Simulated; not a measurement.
# CaSnTeS: from a guess to a relaxed structure, part 3 of 3

Where does this trial cell of CaSnTeS go when cell and atoms are let free?

DFT PBE, scalar-relativistic, plane waves, PAW.

### Step 4. Final relaxation

The end of the coarse run is made exact in the group found at a tolerance of 0.06 Å and reduced to its primitive cell.

The input, input.yaml:

```yaml
crystal:
  lattice:
    - [4.2033548724, 0.0, 0.0]
    - [-2.1016774362, 3.6402121006, 0.0]
    - [0.0, 0.0, 15.5310520905]
  atoms:
    - { symbol: Ca, position: [0.6666666667, 0.3333333333, 0.349606423] }
    - { symbol: Ca, position: [0.3333333333, 0.6666666667, 0.849606423] }
    - { symbol: Sn, position: [0.6666666667, 0.3333333333, 0.1241191492] }
    - { symbol: Sn, position: [0.3333333333, 0.6666666667, 0.6241191492] }
    - { symbol: Te, position: [0.0, 0.0, 0.002380075] }
    - { symbol: Te, position: [0.0, 0.0, 0.502380075] }
    - { symbol: S, position: [0.0, 0.0, 0.2612007427] }
    - { symbol: S, position: [0.0, 0.0, 0.7612007427] }
basis:
  ecutwfc: 420
kpoints:
  mp_grid: { grid: [6, 6, 2] }
hamiltonian:
  xc: pbe
scf:
  occupations: { method: gaussian, width: 0.02 }
output:
  forces: true
  stress: true
  eigenvalues: true
  write_density: true
  write_potential: true
  elf: true
  volumetric_format: npy
relax:
  adjacent_minimum: "off"
  f_tol: 0.01
  max_steps: 80
  cell: { stress_tol: 0.05 }
```

On the command line:

```sh
> dft run input.yaml --threads 1 --pin off --max-ram 2560MiB --backend cpu --events-out ev --progress --plain --runs-dir out
```

Standard output:

```text
Warning: RAYON_NUM_THREADS=1 ignored (pool sized by the plan → 1); use --threads N
Engine: dft, x86_64-unknown-linux-gnu
Pseudopotentials: kind: paw
Pseudopotential: Ca, paw, valence charge 10, recommended cutoff 420 eV (normal), Ca.paw
Pseudopotential: Sn, paw, valence charge 14, recommended cutoff 420 eV (normal), Sn.paw
Pseudopotential: Te, paw, valence charge 16, recommended cutoff 420 eV (normal), Te.paw
Pseudopotential: S, paw, valence charge 6, recommended cutoff 420 eV (normal), S.paw
Functional definition: PBE
  parameter kappa = 0.804
  parameter beta = 0.06672455060314922
  exchange = pbe_x(kappa = kappa, mu = beta*pi^2/3)
  correlation = pbe_c(beta = beta)
Crystal: 8 atoms, lattice volume = 237.642 Å³
Basis set: ecut = 420 eV, 4581 PW (Γ), exchange–correlation on 60×60×216 points (8 copies of the dense FFT grid, shifted against one another)
Bands: 56, of which v1, the nominal top of the filled ones, is band 46 counted from 1 (45 counted from 0)
Symmetry: 12 space group operations
Space group: P63mc (ITA 186), of the structure as read, at distance tolerance 6.2e-5 Å
k-points: 14 of 72
Non-local potential: Ca, projectors of the file, l = 0: 3, l = 1: 2, l = 2: 2
Non-local potential: Sn, projectors of the file, l = 0: 2, l = 1: 2, l = 2: 2, l = 3: 2
Non-local potential: Te, projectors of the file, l = 0: 2, l = 1: 2, l = 2: 2, l = 3: 2
Non-local potential: S, projectors of the file, l = 0: 2, l = 1: 2, l = 2: 2
PAW form: soft (Blöchl's): semilocal exchange-correlation on the pseudo side does not see the compensation charge
PAW one-centre angular grid: Ca, 110 points (default); XC on 64 Gauss nodes
PAW one-centre angular grid: Sn, 590 points (default); XC on 64 Gauss nodes
PAW one-centre angular grid: Te, 590 points (default); XC on 64 Gauss nodes
PAW one-centre angular grid: S, 110 points (default); XC on 64 Gauss nodes
Initial density: superposition of atomic densities (neutral atoms: chi_scale 0, normalization atom), corrected by the library's trained network
Initial wavefunctions: pseudopotential atomic-orbital guess
Functional: x = pbe(κ = 0.804, μ = 0.2195149727645171), c = pbe(β = 0.06672455060314922)
SCF iter   1: F=—  HF=-31453.750147 eV  |F-HF|=—  |Δ(HF+E_count)|=         —  Δρ=1.50e-3  dr2=1.07e-2  ethr=1.77e-3  ⟨swp⟩=12.0  Hψ=3919  notcnv=0  defer=1
preconditioner: auto → Resta (q_TF=auto, 2.329 Å⁻¹)  ε∞=4.8  [insulator: Δε(μ)=0.982 eV  Ē_g=7.455 eV  σ=0.020 eV  W_gap=1.00  n_scr=52 (ndim 8)  ℏωp=14.5 eV  f_vac=0.022  D(μ)=0.00/eV (n_scr^D=0)  ε∞_Penn≈4.8]
SCF iter   2: F=—  HF=-31453.752105 eV  |F-HF|=—  |Δ(HF+E_count)|=   1.96e-3  Δρ=8.62e-4  dr2=3.70e-3  ethr=1.17e-5  ⟨swp⟩=2.9  Hψ=1523  notcnv=0  defer=41
SCF iter   3: F=—  HF=-31453.752676 eV  |F-HF|=—  |Δ(HF+E_count)|=   5.71e-4  Δρ=3.73e-4  dr2=4.84e-4  ethr=4.02e-6  ⟨swp⟩=2.0  Hψ=1003  notcnv=0  defer=41
SCF iter   4: F=—  HF=-31453.753076 eV  |F-HF|=—  |Δ(HF+E_count)|=   4.00e-4  Δρ=1.07e-4  dr2=5.76e-5  ethr=5.26e-7  ⟨swp⟩=2.0  Hψ=997  notcnv=0  defer=41
SCF iter   5: F=—  HF=-31453.752928 eV  |F-HF|=—  |Δ(HF+E_count)|=   1.48e-4  Δρ=2.89e-5  dr2=3.13e-6  ethr=6.26e-8  ⟨swp⟩=2.3  Hψ=1223  notcnv=0  defer=41
SCF iter   6: F=—  HF=-31453.752932 eV  |F-HF|=—  |Δ(HF+E_count)|=   4.16e-6  Δρ=9.65e-6  dr2=4.89e-7  ethr=3.41e-9  ⟨swp⟩=2.7  Hψ=1322  notcnv=0  defer=41
SCF iter   7: F=-31453.752932 eV  HF=-31453.752932 eV  |F-HF|=1.46e-8  |Δ(HF+E_count)|=   1.01e-7  Δρ=3.53e-6  dr2=7.28e-8  ethr=1.09e-10  ⟨swp⟩=17.4  Hψ=6036  notcnv=0
SCF 1 converged in 7 iterations: F = -31453.752932 eV  dr2 = 7.28e-8
relax step   1: F+E_penalty+E_count = -31453.75293223 eV  Δ(F+E_penalty+E_count) = +0.000e0 eV  max|allowed force component| = 3.077e-2 eV/Å  Δτ_max = 0.0000 Å  P = +0.048 GPa  Ω = 237.642 Å³  (7 SCF iters, dr2 threshold 1.00e-7 eV, accepted)
Crystal: 8 atoms, lattice volume = 238.004 Å³
Basis set: ecut = 420 eV, 4569 PW (Γ), exchange–correlation on 60×60×216 points (8 copies of the dense FFT grid, shifted against one another)
Initial density: handed on by an earlier stage of this run
Initial wavefunctions: those handed on with the density
iter 1 solved again at ethr=4.48e-7 eV; its pass at ethr=3.10e-3 eV (dr2=4.12e-4 eV) is discarded
SCF iter   1: F=—  HF=-31453.753155 eV  |F-HF|=—  |Δ(HF+E_count)|=         —  Δρ=2.54e-4  dr2=4.58e-4  ethr=4.48e-7  ⟨swp⟩=3.0  Hψ=4039  notcnv=0
preconditioner: auto → Resta (q_TF=auto, 2.329 Å⁻¹)  ε∞=4.8  [insulator: Δε(μ)=0.973 eV  Ē_g=7.455 eV  σ=0.020 eV  W_gap=1.00  n_scr=52 (ndim 8)  ℏωp=14.4 eV  f_vac=0.023  D(μ)=0.00/eV (n_scr^D=0)  ε∞_Penn≈4.8]
SCF iter   2: F=—  HF=-31453.753063 eV  |F-HF|=—  |Δ(HF+E_count)|=   9.25e-5  Δρ=1.29e-4  dr2=8.53e-5  ethr=4.48e-7  ⟨swp⟩=2.0  Hψ=894  notcnv=0
SCF iter   3: F=—  HF=-31453.752979 eV  |F-HF|=—  |Δ(HF+E_count)|=   8.34e-5  Δρ=4.36e-5  dr2=1.07e-5  ethr=9.27e-8  ⟨swp⟩=2.0  Hψ=929  notcnv=0
SCF iter   4: F=—  HF=-31453.752826 eV  |F-HF|=—  |Δ(HF+E_count)|=   1.53e-4  Δρ=1.54e-5  dr2=9.33e-7  ethr=1.17e-8  ⟨swp⟩=2.0  Hψ=1004  notcnv=0
SCF iter   5: F=—  HF=-31453.752826 eV  |F-HF|=—  |Δ(HF+E_count)|=   1.75e-7  Δρ=4.69e-6  dr2=8.28e-8  ethr=1.01e-9  ⟨swp⟩=2.0  Hψ=1238  notcnv=0
SCF iter   6: F=-31453.752826 eV  HF=-31453.752826 eV  |F-HF|=5.18e-9  |Δ(HF+E_count)|=   4.29e-8  Δρ=1.68e-6  dr2=9.89e-9  ethr=6.43e-11  ⟨swp⟩=11.8  Hψ=5662  notcnv=0
SCF 2 converged in 6 iterations: F = -31453.752826 eV  dr2 = 9.89e-9
relax step   2: F+E_penalty+E_count = -31453.75282622 eV  Δ(F+E_penalty+E_count) = +1.060e-4 eV  max|allowed force component| = 4.266e-2 eV/Å  Δτ_max = 0.0067 Å  P = -0.046 GPa  Ω = 238.004 Å³  energy of the carried Pulay correction = -3.772e-5 eV  (6 SCF iters, dr2 threshold 5.92e-8 eV, rejected (line search))
Crystal: 8 atoms, lattice volume = 237.854 Å³
iter 1 solved again at ethr=2.27e-7 eV; its pass at ethr=3.10e-3 eV (dr2=2.09e-4 eV) is discarded
SCF iter   1: F=—  HF=-31453.753480 eV  |F-HF|=—  |Δ(HF+E_count)|=         —  Δρ=1.55e-4  dr2=2.22e-4  ethr=2.27e-7  ⟨swp⟩=3.0  Hψ=3850  notcnv=0
preconditioner: auto → Resta (q_TF=auto, 2.329 Å⁻¹)  ε∞=4.8  [insulator: Δε(μ)=0.986 eV  Ē_g=7.459 eV  σ=0.020 eV  W_gap=1.00  n_scr=52 (ndim 8)  ℏωp=14.4 eV  f_vac=0.023  D(μ)=0.00/eV (n_scr^D=0)  ε∞_Penn≈4.8]
SCF iter   2: F=—  HF=-31453.753434 eV  |F-HF|=—  |Δ(HF+E_count)|=   4.59e-5  Δρ=7.89e-5  dr2=3.75e-5  ethr=2.27e-7  ⟨swp⟩=2.0  Hψ=899  notcnv=0
SCF iter   3: F=—  HF=-31453.753374 eV  |F-HF|=—  |Δ(HF+E_count)|=   6.00e-5  Δρ=2.91e-5  dr2=5.49e-6  ethr=4.07e-8  ⟨swp⟩=2.0  Hψ=938  notcnv=0
SCF iter   4: F=—  HF=-31453.753212 eV  |F-HF|=—  |Δ(HF+E_count)|=   1.61e-4  Δρ=1.09e-5  dr2=4.75e-7  ethr=5.96e-9  ⟨swp⟩=2.0  Hψ=1004  notcnv=0
SCF iter   5: F=—  HF=-31453.753212 eV  |F-HF|=—  |Δ(HF+E_count)|=   7.84e-8  Δρ=3.21e-6  dr2=3.35e-8  ethr=5.17e-10  ⟨swp⟩=2.0  Hψ=1215  notcnv=0
SCF iter   6: F=—  HF=-31453.753212 eV  |F-HF|=—  |Δ(HF+E_count)|=   2.08e-8  Δρ=1.09e-6  dr2=3.75e-9  ethr=3.64e-11  ⟨swp⟩=2.0  Hψ=1400  notcnv=0
SCF iter   7: F=—  HF=-31453.753212 eV  |F-HF|=—  |Δ(HF+E_count)|=   4.29e-9  Δρ=2.93e-7  dr2=2.74e-10  ethr=4.07e-12  ⟨swp⟩=2.0  Hψ=1400  notcnv=0
SCF iter   8: F=-31453.753212 eV  HF=-31453.753212 eV  |F-HF|=3.64e-12  |Δ(HF+E_count)|=  3.75e-10  Δρ=9.74e-8  dr2=3.76e-11  ethr=1.00e-12  ⟨swp⟩=8.6  Hψ=4170  notcnv=0
SCF 3 converged in 8 iterations: F = -31453.753212 eV  dr2 = 3.76e-11
relax step   3: F+E_penalty+E_count = -31453.75321235 eV  Δ(F+E_penalty+E_count) = -2.801e-4 eV  max|allowed force component| = 4.881e-3 eV/Å  Δτ_max = 0.0033 Å  P = +0.004 GPa  Ω = 237.854 Å³  energy of the carried Pulay correction = -2.213e-5 eV  (8 SCF iters, accepted)
Initial wavefunctions: pseudopotential atomic-orbital guess (no wavefunctions were taken with the density)
iter 1 solved again at ethr=1.42e-6 eV; its pass at ethr=3.10e-3 eV (dr2=1.31e-3 eV) is discarded
SCF iter   1: F=—  HF=-31453.753447 eV  |F-HF|=—  |Δ(HF+E_count)|=         —  Δρ=1.66e-6  dr2=4.24e-9  ethr=1.42e-6  ⟨swp⟩=3.4  Hψ=5931  notcnv=0
eigensolver tolerance schedule: the retry pair's looser diagonalisation over-reported the residual by 308081.44 of it (diagonalisation noise at an unbounded share of the residual, at the tolerance the schedule requests for it); recorded, not acted on — ethr = c·dr2/N_el stays at c = 1.0e-1
SCF iter   2: F=—  HF=-31453.753234 eV  |F-HF|=—  |Δ(HF+E_count)|=   2.13e-4  Δρ=8.92e-7  dr2=1.60e-9  ethr=4.60e-12  ⟨swp⟩=4.6  Hψ=2566  notcnv=0
SCF iter   3: F=—  HF=-31453.753234 eV  |F-HF|=—  |Δ(HF+E_count)|=  2.98e-10  Δρ=5.66e-7  dr2=4.96e-10  ethr=1.74e-12  ⟨swp⟩=2.4  Hψ=955  notcnv=0
SCF iter   4: F=-31453.753234 eV  HF=-31453.753234 eV  |F-HF|=7.28e-12  |Δ(HF+E_count)|=  3.64e-12  Δρ=1.58e-7  dr2=4.64e-11  ethr=1.00e-12  ⟨swp⟩=6.5  Hψ=4401  notcnv=0
SCF 4 converged in 4 iterations: F = -31453.753234 eV  dr2 = 4.64e-11
relax step   4: F+E_penalty+E_count = -31453.75323380 eV  Δ(F+E_penalty+E_count) = -2.145e-5 eV  max|allowed force component| = 4.881e-3 eV/Å  Δτ_max = 0.0000 Å  P = +0.004 GPa  Ω = 237.854 Å³  stress off target by 1.80e-2 GPa  SCF on the basis re-selected at this cell (its energy is not comparable with the rows above)  (4 SCF iters)
basis re-selected at this cell: Δ(F+E_penalty+E_count) = -2.145e-5 eV, ΔP = -0.000 GPa vs the last step (what re-selecting the basis moved, of the pressure what is left beyond the Pulay correction that the steps carried, after the strain that the cell walked since its last selection, with what the two solves' SCF thresholds leave and, on support functions, any second-order correction that the steps lacked; it is no measure of the basis error at this ecutwfc). This SCF's stress stands 1.80e-2 GPa from its target on what of the cell is left free (relax.cell.stress_tol is 5.00e-2 GPa) and its largest allowed force component is 4.88e-3 eV/Å (relax.f_tol is 1.00e-2 eV/Å): within both
SCF converged after 4 iterations
Free energy (F): -31453.753234 eV
Harris-Foulkes:  -31453.753234 eV  (|F-HF|=7.28e-12)
Internal energy: -31453.753234 eV  (E = F + TS)
E sigma→0 (E₀):  -31453.753234 eV
Fermi energy:    7.804277 eV
--- Per-component energies (eV) ---
  E_band       = -1077.464912
  E_kinetic    = 1500.023409
  E_local      = -6853.607858  (includes V_loc(G=0)·N_el)
  E_nonlocal   = -502.422176
  E_hartree    = 3648.010072
  E_xc         = -1485.195574
  E_vxc        = -920.221113  (∫ρ·V_xc dr)
  E_paw        = -20506.989866  (= ΣΔE_a)
  E_vpaw       = -1597.257197  (= ΣTr[D̂ρ^β])
  E_aug_tail   = -0.000394  (compensation charges beyond the density's cutoff)
  E_ewald      = -7253.570847
  E_smearing   = -0.000000  (= −TS)
  E_closure    = -0.000000  (closes the sum)
  Σ components = -31453.753234   (vs F -31453.753234, Δ=0.00e0)
--- Forces (eV/Å), atoms counted from 1 ---
  atom   1  Ca    -0.00000000     0.00000000    -0.00468580
  atom   2  Ca     0.00000000    -0.00000000    -0.00468580
  atom   3  Sn    -0.00000000     0.00000000    -0.00061879
  atom   4  Sn     0.00000000    -0.00000000    -0.00061879
  atom   5  Te    -0.00000000     0.00000000     0.00042345
  atom   6  Te     0.00000000    -0.00000000     0.00042345
  atom   7  S     -0.00000000     0.00000000     0.00488120
  atom   8  S      0.00000000    -0.00000000     0.00488120
  max |Σ_I F_I| component: 1.16e-7 eV/Å
--- Stress (GPa, compression-positive) ---
       -0.002958       0.000000      -0.000000
        0.000000      -0.002958       0.000000
       -0.000000       0.000000       0.018041
  P = ⅓ Tr σ = 0.0040 GPa (0.040 kbar)
--- Band table (eV; the first three rows and the last of 14) ---
  k-point 0: bands = ["-33.4927", "-33.4927", "-28.9647", "-28.9647", "-28.9647", "-28.9647", "-28.9637", "-28.9637", "-28.9492", "-28.9492", "-28.9492", "-28.9492", "-14.5458", "-14.5449", "-14.4829", "-14.4829", "-14.4828", "-14.4828", "-14.2337", "-14.2337", "-14.2337", "-14.2337", "-14.2076", "-14.2067", "-14.2012", "-14.2012", "-14.2012", "-14.2012", "-4.7837", "-4.6012", "-4.2028", "-3.9365", "0.4386", "0.8415", "3.9495", "5.4678", "5.5645", "5.5645", "5.6158", "5.6158", "5.7192", "6.6380", "6.6380", "6.7649", "6.7649", "7.3118", "8.8883", "9.6758", "9.6758", "9.7272", "10.0775", "10.0775", "10.5406", "11.0132", "11.0132", "11.0390"]
  k-point 1: bands = ["-33.4927", "-33.4927", "-28.9647", "-28.9647", "-28.9647", "-28.9647", "-28.9637", "-28.9637", "-28.9492", "-28.9492", "-28.9492", "-28.9492", "-14.5454", "-14.5454", "-14.4828", "-14.4828", "-14.4828", "-14.4828", "-14.2337", "-14.2337", "-14.2337", "-14.2337", "-14.2072", "-14.2072", "-14.2012", "-14.2012", "-14.2012", "-14.2012", "-4.7102", "-4.7102", "-4.0529", "-4.0529", "0.6273", "0.6273", "4.4728", "4.4728", "5.5891", "5.5891", "5.5891", "5.5891", "6.7015", "6.7015", "6.7015", "6.7015", "6.7244", "6.7244", "9.3313", "9.3313", "9.8467", "9.8467", "9.8467", "9.8467", "10.7416", "10.7416", "11.3204", "11.3204"]
  k-point 2: bands = ["-33.4917", "-33.4917", "-28.9649", "-28.9649", "-28.9648", "-28.9648", "-28.9634", "-28.9634", "-28.9492", "-28.9492", "-28.9487", "-28.9487", "-14.5421", "-14.5413", "-14.5008", "-14.5007", "-14.4867", "-14.4867", "-14.2345", "-14.2345", "-14.2300", "-14.2300", "-14.2055", "-14.2048", "-14.2036", "-14.2035", "-14.2016", "-14.2016", "-4.6456", "-4.5042", "-4.0126", "-3.8003", "0.5367", "0.8427", "4.1420", "4.4308", "5.1095", "5.1577", "5.2237", "5.4656", "5.5207", "6.0918", "6.3231", "6.4212", "6.4448", "7.3058", "8.9351", "9.3802", "9.6741", "9.7655", "9.9367", "10.2494", "10.5256", "10.8866", "11.1180", "11.2058"]
  k-point 13: bands = ["-33.4882", "-33.4882", "-28.9652", "-28.9652", "-28.9651", "-28.9651", "-28.9625", "-28.9625", "-28.9480", "-28.9480", "-28.9480", "-28.9480", "-14.5423", "-14.5423", "-14.5266", "-14.5266", "-14.5224", "-14.5224", "-14.2304", "-14.2304", "-14.2247", "-14.2247", "-14.2081", "-14.2081", "-14.2060", "-14.2060", "-14.1981", "-14.1981", "-4.1676", "-4.1676", "-3.0574", "-3.0574", "0.4619", "0.4619", "3.6068", "3.6068", "3.9511", "3.9511", "4.0362", "4.0362", "4.6698", "4.6698", "5.9356", "5.9356", "6.1537", "6.1537", "8.2973", "8.2973", "9.4325", "9.4325", "10.4283", "10.4283", "10.5483", "10.5483", "11.8346", "11.8346"]
--- Relaxed structure (3 steps of the walk, 2 accepted, 1 SCFs on fresh bases) ---
  F+E_penalty+E_count = -31453.75323380 eV   max|allowed force component| = 4.881e-3 eV/Å   (the final SCF, on the basis selected at the relaxed cell)
  cell:  # Å, volume = 237.8543 Å³
    - [4.203733927936775, 0.0, 5.056737838327731e-19]
    - [-2.1018669639683876, 3.6405403723437897, -1.9880086605764882e-19]
    - [1.868423227621474e-18, 2.30545998194744e-19, 15.542110953745134]
  atoms:
    - { symbol: Ca, position: [0.6666666666666667, 0.33333333333333326, 0.3495151346289789] }
    - { symbol: Ca, position: [0.33333333333333326, 0.6666666666666666, 0.8495151346289789] }
    - { symbol: Sn, position: [0.6666666666666667, 0.33333333333333326, 0.12419889677767375] }
    - { symbol: Sn, position: [0.33333333333333326, 0.6666666666666666, 0.6241988967776737] }
    - { symbol: Te, position: [-1.175593064321654e-19, -1.58260756723812e-20, 0.0021796093016643384] }
    - { symbol: Te, position: [-1.1755930643216524e-19, -1.582607567238088e-20, 0.5021796093016644] }
    - { symbol: S, position: [1.2432718578934037e-19, 1.6737181514179554e-20, 0.26141274919168295] }
    - { symbol: S, position: [1.2432718578934068e-19, 1.67371815141808e-20, 0.761412749191683] }
```

Wall time 2.1 min (1 thread of Intel Xeon at 2.50GHz (Skylake/Cascade Lake), shared host); peak memory 0.56 GiB.

Relaxation path:

```csv
step,energy from step 1 (eV/cell),largest force component (eV/Å),pressure (GPa),volume (Å³)
1,0.0000,0.0308,0.05,237.64
2,0.0001,0.0427,-0.05,238.00
3,-0.0003,0.0049,0.00,237.85
4,-0.0003,0.0049,0.00,237.85
```

Step 1 is the start. Step 4 repeats the geometry before it on a plane-wave basis chosen anew for that cell, so its energy need not be comparable with the rows above. Step 2 was tried and not accepted.

|  | before | after | change |
| --- | --- | --- | --- |
| a (Å) | 4.203 | 4.204 | 0.0 % |
| b (Å) | 4.203 | 4.204 | 0.0 % |
| c (Å) | 15.531 | 15.542 | +0.1 % |
| volume (Å³/atom) | 29.71 | 29.73 | +0.1 % |
| shortest distance (Å) | 2.788 | 2.787 | -0.1 % |
| space group (0.01 Å) | P6_3mc | P6_3mc | same |

Forces and stress were held to the start's 12 operations: a distortion of lower symmetry was not tested.

Density in a lattice plane of the grid's cell (edges 4.20 and 15.54 Å, at 0.000 of the third edge), which holds Te and S.

Ten even steps from '0' (0.04 e/Å³) to '9' (17.48 e/Å³):
```
000000
000000
000000
000000
000000
000000
000000
000000
000000
910001
000000
000000
000000
000000
000000
000000
000000
000000
000000
910001
```
Columns run along the first of these edges and rows up along the second, over one cell in 6 and 20 even steps from the bottom left corner. Atoms in the plane (fractional): Te at (1.00, 0.00), Te at (1.00, 0.50), S at (0.00, 0.26), S at (0.00, 0.76).

ELF in the same plane.

Ten even steps from ' ' (0.02) to '@' (0.86):
```
++####  ####
==--      --
++==      ==
%%@@==  ==@@
  @@**  **@@
@@%%::..::%%
..  ::==::  
====------==
==**++..++**
..--##  ##--
++####  ####
==--      --
++==      ==
%%@@==  ==@@
  @@**  **@@
@@%%::..::%%
..  ::==::  
====------==
==**++..++**
..--##  ##--
```
Columns run along the first of these edges and rows up along the second, over one cell in 6 and 20 even steps from the bottom left corner. Atoms in the plane (fractional): Te at (1.00, 0.00), Te at (1.00, 0.50), S at (0.00, 0.26), S at (0.00, 0.76).

Both are smooth fields of the valence electrons: close to the nuclei they are not physical.

Maxima of ELF outside the ion cores: 0.88 in the shell around S, 0.9 Å from S; 0.75 beside Te, off the lines to its neighbours, 1.4 Å from Te; 0.67 on the Te–Sn line, 1.3 Å from Te.

### Step 5. Summary of results

The summary covers parts 1 to 3. Changes of volume or cell count from the first structure of part 1.

```
                              quantity                                                                        value
symmetry at the end (tolerance 0.02 Å)                                                 space group P6_3mc (No. 186)
                     conventional cell  a = 4.204 Å, b = 4.204 Å, c = 15.542 Å, α = 90.00°, β = 90.00°, γ = 120.00°
                                volume                                                                29.73 Å³/atom
     energy over the elements, grey Sn                                                                -0.95 eV/atom
                       gap on the mesh                                                                      0.99 eV
```

The space group P6_3mc (No. 186) is kept, and the volume per atom grows by 106.7 % from the first guess. It lies below the elements, which doesn't yet make it stable: competing phases were not computed in this session. No finished test with a distortion of lower symmetry is shown, so the end may be a saddle point. These runs have no spin-orbit coupling; with Te it would split and shift bands.
